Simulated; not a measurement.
**BWO4: one candidate of a structure search**

Where does this trial cell of BWO4 go when cell and atoms are let free?

Method: DFT PBE, scalar-relativistic, plane waves, PAW.

2 further runs of the same task are left out: 1 that didn't finish, 1 set aside as unsound or not needed.

## 1. The starting structure

It takes space group P4/mmm (No. 123, tetragonal). Conventional cell: a = 2.773 Å, b = 2.773 Å, c = 3.921 Å, α = 90.00°, β = 90.00°, γ = 90.00°. B (site symmetry 4/mmm) has 8 O at 1.70 Å as nearest neighbours. W (site symmetry 4/mmm) has 8 O at 1.70 Å as nearest neighbours. O (site symmetry 2mm) is surrounded by 2 B at 1.70 Å and 2 W at 1.70 Å.

Structure file:

```cif
data_structure
_symmetry_space_group_name_H-M 'P 1'
_symmetry_Int_Tables_number 1
_cell_length_a 2.7729
_cell_length_b 2.7729
_cell_length_c 3.9214
_cell_angle_alpha 90.000
_cell_angle_beta 90.000
_cell_angle_gamma 90.000
_cell_volume 30.15
loop_
_atom_site_label
_atom_site_type_symbol
_atom_site_fract_x
_atom_site_fract_y
_atom_site_fract_z
_atom_site_occupancy
B1 B 0.50000 0.50000 0.50000 1
W1 W 0.00000 0.00000 0.00000 1
O1 O 0.50000 0.00000 0.25000 1
O2 O 0.00000 0.50000 0.75000 1
O3 O 0.50000 0.00000 0.75000 1
O4 O 0.00000 0.50000 0.25000 1
```

A structure generator made this guess: ordered mixture on the cation sites of fluorite (P4/mmm, No. 123). Its size is a rough estimate.

## 2. The guess as it stands, on a coarse mesh

File input.yaml:

```yaml
crystal:
  lattice:
    - [2.77287808, 0.0, 0.0]
    - [0.0, 2.77287808, 0.0]
    - [0.0, 0.0, 3.92144178]
  atoms:
    - { symbol: B, position: [0.5, 0.5, 0.5] }
    - { symbol: W, position: [0.0, 0.0, 0.0] }
    - { symbol: O, position: [0.5, 0.0, 0.25] }
    - { symbol: O, position: [0.0, 0.5, 0.75] }
    - { symbol: O, position: [0.5, 0.0, 0.75] }
    - { symbol: O, position: [0.0, 0.5, 0.25] }
basis:
  ecutwfc: 420
kpoints:
  mp_grid: { grid: [6, 6, 4] }
hamiltonian:
  xc: pbe
scf:
  occupations: { method: gaussian, width: 0.1 }
  lower_state_search: "off"
output:
  forces: true
  stress: true
  eigenvalues: true
```

On the command line:

```
$ dft run input.yaml --threads 1 --pin off --max-ram 2048MiB --backend cpu --events-out ev --progress --plain --runs-dir out
```

What it wrote, cut to the lines that bear on the results:

```text
[...]
SCF converged after 8 iterations
Free energy (F): -12783.091004 eV
[...]
E sigma→0 (E₀):  -12783.088817 eV
Entropy (-TS):   -0.004375 eV (-0.729 meV/atom)
Fermi energy:    26.583736 eV
[...]
--- Forces (eV/Å), atoms counted from 1 ---
  atom   1  B     -0.00000000    -0.00000000    -0.00000000
  atom   2  W     -0.00000000     0.00000000     0.00000000
  atom   3  O     -0.00000000     0.00000000    14.09549702
  atom   4  O      0.00000000     0.00000000   -14.09549702
  atom   5  O      0.00000000     0.00000000   -14.09549702
  atom   6  O     -0.00000000     0.00000000    14.09549702
[...]
--- Stress (GPa, compression-positive) ---
      512.337586       0.000000       0.000000
        0.000000     512.337586      -0.000000
        0.000000      -0.000000     513.557678
  P = ⅓ Tr σ = 512.7443 GPa (5127.443 kbar)
--- Band table (eV; the first three rows and the last of 30) ---
  k-point 0: bands = ["-49.2352", "-15.4192", "-14.1797", "-14.1797", "-2.0638", "2.7677", "4.6466", "8.5358", "9.8915", "12.8408", "12.8408", "14.9978", "15.3173", "15.3173", "22.5934", "23.0580", "23.0580", "23.2205", "23.2205", "24.2565", "25.3110", "26.2752", "31.7848", "32.6724", [...]
[...]
```

Wall time 1.6 s (1 thread of Arm Neoverse V2, shared host); peak memory 0.29 GiB.

Read-out: pressure 512.7 GPa, largest force 14.10 eV/Å, gap on this mesh none (metal). A guess like this is first relaxed loosely on the coarse mesh.

[end of part 1 of 3]
